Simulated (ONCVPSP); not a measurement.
**An ONCV potential for copper, from input to tests**

Do these settings give a usable potential? It is generated, then checked for transferability, scattering, ghosts and hardness.

Program: ONCVPSP 4.0.1.1 (patched build). Reference atom: PBEsol, scalar-relativistic, spherical and spin-unpolarised. All values are calculated.

**1. Starting point**

Typed settings, in words:

```json
{
  "element": "copper (Cu, Z = 29)",
  "type": "optimised norm-conserving Vanderbilt (ONCV)",
  "frozen core": "[Ne]",
  "valence charge": "19",
  "reference configuration": "3s2 3p6 3d9 (charge +2)",
  "partial waves": "3s: rc 1.05 bohr, ncon 3, nbas 7, qcut 11.2 1/bohr, 2 projectors, debl 3.3 Ha; 3p: rc 0.80 bohr, ncon 3, nbas 8, qcut 12 1/bohr, 1 projector; 3d: rc 1.15 bohr, ncon 5, nbas 10, qcut 10.7 1/bohr, 2 projectors, debl 3.7 Ha",
  "local potential": "polynomial inside 0.55 bohr (lpopt 5, dvloc0 4 Ha)",
  "core correction": "Teter function, parameters optimised by the program"
}
```

The nodes and maxima of the atom's own shells, from an earlier all-electron run, set the scale for the radii.

All-electron outer shells of the reference configuration (PBEsol, scalar-relativistic, ld1.x):

```
shell  level (eV)  outermost node (bohr)  outermost maximum (bohr)
   3s     -139.94                   0.29                      0.61
   3p      -97.43                   0.26                      0.62
   3d      -29.60                      –                      0.60
   4s      -22.15                   0.88                      1.95
   4p      -15.13                   0.95                      2.36
```

**2. The generation run**

The input, Cu.dat:

```
# ATOM AND REFERENCE CONFIGURATION
# atsym  z   nc   nv     iexc    psfile
  Cu 29.00    3    3  -116133      upf
#
#   n    l    f
    1    0    2.00
    2    0    2.00
    2    1    6.00
    3    0    2.00
    3    1    6.00
    3    2    9.00
#
# PSEUDOPOTENTIAL AND OPTIMIZATION
# lmax
    2
#
#   l,   rc,      ep,       ncon, nbas, qcut
    0    1.05    0.00    3    7   11.20
    1    0.80    0.00    3    8   12.00
    2    1.15    0.00    5   10   10.70
#
# LOCAL POTENTIAL
# lloc, lpopt,  rc(5),   dvloc0
    4    5    0.55    4.00
#
# VANDERBILT-KLEINMAN-BYLANDER PROJECTORs
# l, nproj, debl
    0    2    3.30
    1    1    2.10
    2    2    3.70
#
# MODEL CORE CHARGE
# icmod, fcfact, rcfact
    4    0.50    0.00
#
# LOG DERIVATIVE ANALYSIS
# epsh1, epsh2, depsh
   -7.00    5.00    0.04
#
# OUTPUT GRID
# rlmax, drl
    6.00    0.01
#
# TEST CONFIGURATIONS
# ncnf
    4
# nvcnf
#   n    l    f
    4
    3    0    2.00
    3    1    6.00
    3    2   10.00
    4    0    1.00
#
    3
    3    0    2.00
    3    1    6.00
    3    2   10.00
#
    3
    3    0    2.00
    3    1    6.00
    3    2    8.00
#
    3
    3    0    2.00
    3    1    6.00
    3    2    7.00
#
```

Launch:

```console
oncvpsp.x < Cu.dat > Cu.out
```

What the program wrote to Cu.out (without the consistency checks and plot data):

```text
ONCVPSP  (Optimized Norm-Conservinng Vanderbilt PSeudopotential)
scalar-relativistic version 4.0.1.1, modified

#   n    l    f        energy (Ha)
    1    0    2.00    -3.2591459E+02
    2    0    2.00    -3.9950901E+01
    2    1    6.00    -3.4620841E+01
    3    0    2.00    -5.1428274E+00
    3    1    6.00    -3.5806727E+00
    3    2    9.00    -1.0879733E+00

Reference configufation results
  iterations    23
  all-electron total energy (Ha)   -1.65240935D+03

Begin loop to  construct optimized pseudo wave functions
and semi-local pseudopoentials for all angular momenta

WARNING wellstate: negative energy specified for n= 4 l=  0
WARNING scattering state with energy  0.25000000
WARNING will be used for the first projector

   Wellstate for l =  0  n =  5
     eigenvalue =   0.2500
     asymptotic potential =   0.7500
     half-point radius =  3.1059

Calculating optimized projector #   1

 for l=   0

    Fraction of norm inside rc  0.893076
    Optimizing pswf for qcut=  11.19 a_B^-1,  ecut=  62.58 Ha
    Residual kinetic energy error=  5.62D-06 Ha

    Energy error per electron        Cutoff
         Ha          eV             Ha
         0.01000     0.27211       34.65
         0.00100     0.02721       45.30
         0.00010     0.00272       53.35
         0.00001     0.00027       60.05

Calculating optimized projector #   2

 for l=   0

    Fraction of norm inside rc  0.022135
    Optimizing pswf for qcut=  11.19 a_B^-1,  ecut=  62.58 Ha
    Residual kinetic energy error=  1.96D-06 Ha

    Energy error per electron        Cutoff
         Ha          eV             Ha
         0.01000     0.27211       14.19
         0.00100     0.02721       37.90
         0.00010     0.00272       48.91
         0.00001     0.00027       56.96

Calculating optimized projector #   1

 for l=   1

    Fraction of norm inside rc  0.630707
    Optimizing pswf for qcut=  11.99 a_B^-1,  ecut=  71.83 Ha
    Residual kinetic energy error=  6.27D-05 Ha

    Energy error per electron        Cutoff
         Ha          eV             Ha
         0.01000     0.27211       34.31
         0.00100     0.02721       42.40
         0.00010     0.00272       61.58
         0.00001     0.00027      342.68

   Wellstate for l =  2  n =  5
     eigenvalue =   2.6120
     asymptotic potential =   3.1120
     half-point radius =  2.3867

Calculating optimized projector #   1

 for l=   2

    Fraction of norm inside rc  0.743343
    Optimizing pswf for qcut=  10.70 a_B^-1,  ecut=  57.25 Ha
    Residual kinetic energy error=  4.68D-03 Ha

    Energy error per electron        Cutoff
         Ha          eV             Ha
         0.01000     0.27211       53.16
         0.00100     0.02721      169.86
         0.00010     0.00272      281.18
         0.00001     0.00027      309.11

Calculating optimized projector #   2

 for l=   2

    Fraction of norm inside rc  0.049989
    Optimizing pswf for qcut=  10.70 a_B^-1,  ecut=  57.25 Ha
    Residual kinetic energy error=  3.91D-03 Ha

    Energy error per electron        Cutoff
         Ha          eV             Ha
         0.01000     0.27211       51.77
         0.00100     0.02721       84.95
         0.00010     0.00272      285.94
         0.00001     0.00027      346.72

Construct Vanderbilt / Kleinmman-Bylander projectors

B matrix Hermiticity error, ll=   0
   1   2   -5.6911E-04

  Orthonormal projector coefficients  2.8989E+01  3.6956E+00

B matrix Hermiticity error, ll=   2
   1   2   -3.5528E-04

  Orthonormal projector coefficients -1.1574E+01 -7.4798E+00

Model core correction analysis
  based on d2Exc/dn_idn_j

d2excae - all-electron derivatives

   -4.272499D-02   -3.986080D-02   -3.028604D-02
   -3.986096D-02   -3.843386D-02   -2.993507D-02
   -3.028636D-02   -2.993524D-02   -2.851108D-02

d2excps - pseudofunction derivatives with no core correction

   -4.821832D-02   -4.212012D-02   -3.247570D-02
   -4.212107D-02   -4.020366D-02   -3.276012D-02
   -3.247601D-02   -3.276024D-02   -3.029552D-02

rms 2nd derivative error    2.833460E-03

rmatch, rhocmatch    0.3606   66.1289

Coarse scan for minimum error
  matrix elements: rms 2nd-derivative errors (mHa)
  column index : amplitude prefactor to rhocmatch
  row index : scale prefactor to rmatch

         1.500  2.000  2.500  3.000  3.500  4.000  4.500  5.000  5.500  6.000

  1.0    1.966  1.905  1.863  1.831  1.807  1.787  1.771  1.758  1.747  1.738
  1.1    1.805  1.722  1.667  1.630  1.604  1.587  1.576  1.569  1.567  1.567
  1.2    1.636  1.538  1.483  1.456  1.447  1.452  1.465  1.484  1.507  1.533
  1.3    1.467  1.377  1.352  1.369  1.409  1.462  1.524  1.588  1.654  1.720
  1.4    1.318  1.280  1.331  1.429  1.544  1.666  1.787  1.905  2.018  2.127
  1.5    1.218  1.291  1.459  1.656  1.854  2.045  2.226  2.396  2.556  2.707
  1.6    1.207  1.436  1.731  2.026  2.304  2.561  2.799  3.020  3.228  3.422
  1.7    1.309  1.708  2.123  2.509  2.862  3.184  3.481  3.756  4.012  4.253
  1.8    1.525  2.082  2.608  3.082  3.511  3.900  4.258  4.589  4.897  5.186
  1.9    1.838  2.538  3.170  3.733  4.240  4.699  5.121  5.511  5.873  6.213

Nelder-Mead iteration
 converged in  37 steps
amplitude prefactor, scale prefactor
    0.1556    3.7835

Optimized Teter model core charge

d2excps - pseudofunction derivatives with core correction

   -4.356798D-02   -3.913117D-02   -3.044569D-02
   -3.913144D-02   -3.753414D-02   -3.068033D-02
   -3.044582D-02   -3.068043D-02   -2.838331D-02

rms 2nd derivative error    6.465863E-04

Pseudoatom total energy -193.610687

Diagnostic tests using Vanderbilt-Kleinman-Bylander pseudopotentials
  1 or more projectors used as specified by nproj input data

   l    rcore       rmatch      e in        delta e   norm test  slope test

   0   1.0520890   1.0840327  -5.1428274   0.0000222   1.0002330   1.0002384
   0   1.0520890   1.0840327   0.2500000   0.0001183   1.0004916   1.0004916

   1   0.8037914   0.8281963  -3.5806727   0.0000011   0.9999939   1.0001027

   2   1.1508592   1.1858018  -1.0879733  -0.0000062   1.0001328   1.0001471
   2   1.1508592   1.1858018   2.6120267   0.0000995   1.0003305   1.0003305

 Testing for bound ghosts
   n   l    E NL Schr. Eq   E Basis Diag.   E Cutoff

   1   0       -5.142805       -5.142808    171.11

   2   1       -3.580672       -3.576869    343.54

   3   2       -1.087979       -1.083802    418.48

 Testing for highly-localized positive-energy ghosts
       l    <radius>/rc     E Basis Diag.   E Cutoff

       0        0.774605       14.840177    171.11  WARNING - GHOST(+)

Test configuration 0

   n   l     f        eae           eps        diff
   1   0  2.0000 -325.91458699
   2   0  2.0000  -39.95090070
   2   1  6.0000  -34.62084051
   3   0  2.0000   -5.14282741   -5.14280522    2.22D-05
   3   1  6.0000   -3.58067272   -3.58067164    1.08D-06
   3   2  9.0000   -1.08797326   -1.08797946   -6.21D-06

    Total energies and differences
      AE_ref= -1.65240935D+03  AE_tst= -1.65240935D+03  dif=  0.00D+00
      PS_ref= -1.93610687D+02  PS_tst= -1.93610687D+02  dif=  1.14D-13
      PSP excitation error= -1.14D-13

Test configuration 1

   n   l     f        eae           eps        diff
   1   0  2.0000 -324.97347039
   2   0  2.0000  -39.00749990
   2   1  6.0000  -33.67798976
   3   0  2.0000   -4.20429104   -4.20402324    2.68D-04
   3   1  6.0000   -2.64592314   -2.64555353    3.70D-04
   3   2 10.0000   -0.18594224   -0.18553880    4.03D-04
   4   0  1.0000   -0.16936025   -0.16911485    2.45D-04

    Total energies and differences
      AE_ref= -1.65240935D+03  AE_tst= -1.65349048D+03  dif= -1.08D+00
      PS_ref= -1.93610687D+02  PS_tst= -1.94691131D+02  dif= -1.08D+00
      PSP excitation error= -6.89D-04

Test configuration 2

   n   l     f        eae           eps        diff
   1   0  2.0000 -325.28907822
   2   0  2.0000  -39.31314948
   2   1  6.0000  -33.98450218
   3   0  2.0000   -4.51954537   -4.51852075    1.02D-03
   3   1  6.0000   -2.96243084   -2.96127689    1.15D-03
   3   2 10.0000   -0.50135177   -0.50076323    5.89D-04

    Total energies and differences
      AE_ref= -1.65240935D+03  AE_tst= -1.65319260D+03  dif= -7.83D-01
      PS_ref= -1.93610687D+02  PS_tst= -1.94393691D+02  dif= -7.83D-01
      PSP excitation error= -2.52D-04

Test configuration 3

   n   l     f        eae           eps        diff
   1   0  2.0000 -326.68603921
   2   0  2.0000  -40.74244185
   2   1  6.0000  -35.41044705
   3   0  2.0000   -5.89243288   -5.89452878   -2.10D-03
   3   1  6.0000   -4.32233233   -4.32418085   -1.85D-03
   3   2  8.0000   -1.79635582   -1.79578549    5.70D-04

    Total energies and differences
      AE_ref= -1.65240935D+03  AE_tst= -1.65097639D+03  dif=  1.43D+00
      PS_ref= -1.93610687D+02  PS_tst= -1.92177695D+02  dif=  1.43D+00
      PSP excitation error= -3.57D-05

Test configuration 4

   n   l     f        eae           eps        diff
   1   0  2.0000 -327.58328546
   2   0  2.0000  -41.66607949
   2   1  6.0000  -36.33196258
   3   0  2.0000   -6.74129146   -6.74462916   -3.34D-03
   3   1  6.0000   -5.16130209   -5.16352756   -2.23D-03
   3   2  7.0000   -2.60551455   -2.60010631    5.41D-03

    Total energies and differences
      AE_ref= -1.65240935D+03  AE_tst= -1.64878339D+03  dif=  3.63D+00
      PS_ref= -1.93610687D+02  PS_tst= -1.89987027D+02  dif=  3.62D+00
      PSP excitation error=  2.29D-03
```

Wall time 12 s (1 thread of Neoverse-N1, shared host).

The projector energies used in the s channel were -5.143, 0.250 Ha; the program set a typed value aside.

All-electron and pseudo partial waves u(r) = r·R(r), from the program's wave files:

| r (bohr) | 3p AE | 3p PS |
| --- | --- | --- |
| 0.057 | -0.3887 | 0.0290 |
| 0.115 | -0.6532 | 0.1143 |
| 0.172 | -0.5407 | 0.2444 |
| 0.230 | -0.2061 | 0.4098 |
| 0.288 | 0.1916 | 0.5915 |
| 0.345 | 0.5509 | 0.7688 |
| 0.402 | 0.8380 | 0.9299 |
| 0.460 | 1.0458 | 1.0647 |
| 0.518 | 1.1738 | 1.1612 |
| 0.575 | 1.2350 | 1.2157 |
| 0.632 | 1.2467 | 1.2324 |
| 0.690 | 1.2213 | 1.2150 |
| 0.747 | 1.1713 | 1.1702 |
| 0.805 | 1.1040 | 1.1040 |
| 0.862 | 1.0287 | 1.0287 |
| 0.920 | 0.9478 | 0.9478 |
| 0.977 | 0.8676 | 0.8676 |
| 1.035 | 0.7878 | 0.7878 |
| 1.092 | 0.7127 | 0.7128 |
| 1.150 | 0.6408 | 0.6408 |
| 1.208 | 0.5740 | 0.5740 |
| 1.265 | 0.5135 | 0.5135 |
| 1.322 | 0.4582 | 0.4582 |
| 1.380 | 0.4070 | 0.4070 |
| 1.438 | 0.3608 | 0.3608 |
| 1.495 | 0.3198 | 0.3199 |

Densities times 4π (e/bohr³); a dash where the program caps the true core:

| r (bohr) | pseudo valence | true core | model core |
| --- | --- | --- | --- |
| 0.057 | 13.09 | – | 10.23 |
| 0.172 | 26.67 | – | 9.784 |
| 0.288 | 50.68 | 226.4 | 8.932 |
| 0.402 | 71.95 | 32.17 | 7.802 |
| 0.518 | 75.41 | 3.989 | 6.481 |
| 0.632 | 60.6 | 0.4954 | 5.143 |
| 0.747 | 39.67 | 0.06018 | 3.87 |
| 0.862 | 22.66 | 0.007282 | 2.757 |
| 0.977 | 12.89 | 0.0008941 | 1.851 |
| 1.092 | 7.631 | 0.0001109 | 1.165 |
| 1.208 | 4.579 | 1.355e-05 | 0.6788 |
| 1.322 | 2.822 | 1.807e-06 | 0.3678 |
| 1.438 | 1.758 | 2.384e-07 | 0.1783 |

**3. Transferability, from the output's test configurations**

Energies count from the reference configuration 3s2 3p6 3d9; the error is all-electron less pseudo.

```tsv
valence configuration	charge	ΔE all-electron (eV)	error AE − PS (meV)
3s2 3p6 3d10 4s1	0	-29.419	-19
3s2 3p6 3d10	+1	-21.313	-6.9
3s2 3p6 3d8	+3	38.993	-1.0
3s2 3p6 3d7	+4	98.667	+62
```

**4. Logarithmic derivatives**

Taken from the files of the generation run. The phase is arctan(r·R′/R) of the radial function R, unwrapped, with energies in Ha. A pole is an energy at which the radial function vanishes at the test radius. The pseudo phase is shifted by a multiple of π to meet the all-electron one at the reference energy. Levels narrower than the energy grid can be missing from the poles. The last column is the largest difference on the grid between −0.5 and +0.5 Ha.

```tsv
channel	radius (bohr)	reference (Ha)	poles AE	poles PS	window around the reference with phases within 0.05 rad (Ha)	largest difference near zero (rad)
s	1.06	-5.14	-3.60	-3.60	the whole range	0.000
p	0.81	-3.58	2.35	2.08	the whole range	0.006
d	1.16	-1.09	0.15	0.15	the whole range	0.000
```

Phases (rad) along the scan:

| E (Ha) | p AE | p PS | d AE | d PS |
| --- | --- | --- | --- | --- |
| -6.96 | 0.095 | 0.082 | 1.243 | 1.243 |
| -6.32 | -0.194 | -0.204 | 1.216 | 1.216 |
| -5.68 | -0.481 | -0.487 | 1.182 | 1.182 |
| -5.04 | -0.727 | -0.729 | 1.136 | 1.136 |
| -4.40 | -0.919 | -0.919 | 1.072 | 1.071 |
| -3.76 | -1.064 | -1.064 | 0.972 | 0.971 |
| -3.12 | -1.174 | -1.174 | 0.796 | 0.795 |
| -2.48 | -1.259 | -1.259 | 0.425 | 0.424 |
| -1.84 | -1.326 | -1.327 | -0.337 | -0.337 |
| -1.20 | -1.381 | -1.383 | -1.042 | -1.042 |
| -0.56 | -1.427 | -1.430 | -1.377 | -1.377 |
| 0.08 | -1.465 | -1.470 | -1.555 | -1.555 |
| 0.72 | -1.499 | -1.506 | -1.678 | -1.678 |
| 1.36 | -1.530 | -1.538 | -1.785 | -1.785 |
| 2.00 | -1.557 | -1.567 | -1.899 | -1.899 |
| 2.64 | -1.582 | -1.595 | -2.048 | -2.048 |
| 3.28 | -1.606 | -1.622 | -2.276 | -2.276 |
| 3.92 | -1.629 | -1.649 | -2.667 | -2.668 |
| 4.56 | -1.651 | -1.677 | -3.258 | -3.260 |

**5. Plane-wave cutoff and ghosts**

Read off the output, the cutoffs (Ha) at which the residual kinetic energy of the hardest occupied pseudo-wave falls to 1 and 0.1 mHa per electron: 170 Ha and 281 Ha.

The program's own ghost test: no bound ghost flagged; GHOST(+) flagged for s at 403.8 eV.

Cutoff (Ha) at which the first wave of each channel reaches a given error (Ha per electron):

| error | s | p | d |
| --- | --- | --- | --- |
| 1.0e-02 | 34.7 | 34.3 | 53.2 |
| 3.2e-03 | 40.8 | 38.7 | 63.1 |
| 1.0e-03 | 45.3 | 42.4 | 169.9 |
| 3.2e-04 | 49.7 | 46.8 | 259.4 |
| 1.0e-04 | 53.4 | 61.6 | 281.2 |
| 3.2e-05 | 56.6 | 156.8 | 296.6 |
| 1.0e-05 | 60.1 | 342.7 | 309.1 |

**6. What came out**

| quantity | value |
| --- | --- |
| cutoffs for 1 and 0.1 mHa per electron, occupied waves | 170 Ha and 281 Ha |
| bound ghosts | none found |
| GHOST(+) flags | s at 404 eV |
| largest test error (AE − PS) | +62 meV, for 3s2 3p6 3d7 |
| largest phase difference near zero energy, channels read | 0.006 rad |
| rms error of d²Exc/dn², without and with the model core | 2.83 and 0.65 mHa |
| projector energies reset by the program | s: -5.143, 0.250 Ha |

What this shows: By total energies transferability is fair: the largest error is 62 meV on 98.7 eV, for 3s2 3p6 3d7. That test lies far up in energy; among those under 40 eV, nearer to bonding, the largest error is 19 meV. The potential is very hard: the looser tolerance needs 170 Ha. At the looser tolerance the 3d wave is the slowest; 3s needs 45 Ha. No bound ghost shows below the valence levels. Near zero energy the phases of the channels with partial waves agree within 0.006 rad. The program also flags highly localised states, GHOST(+) (s).
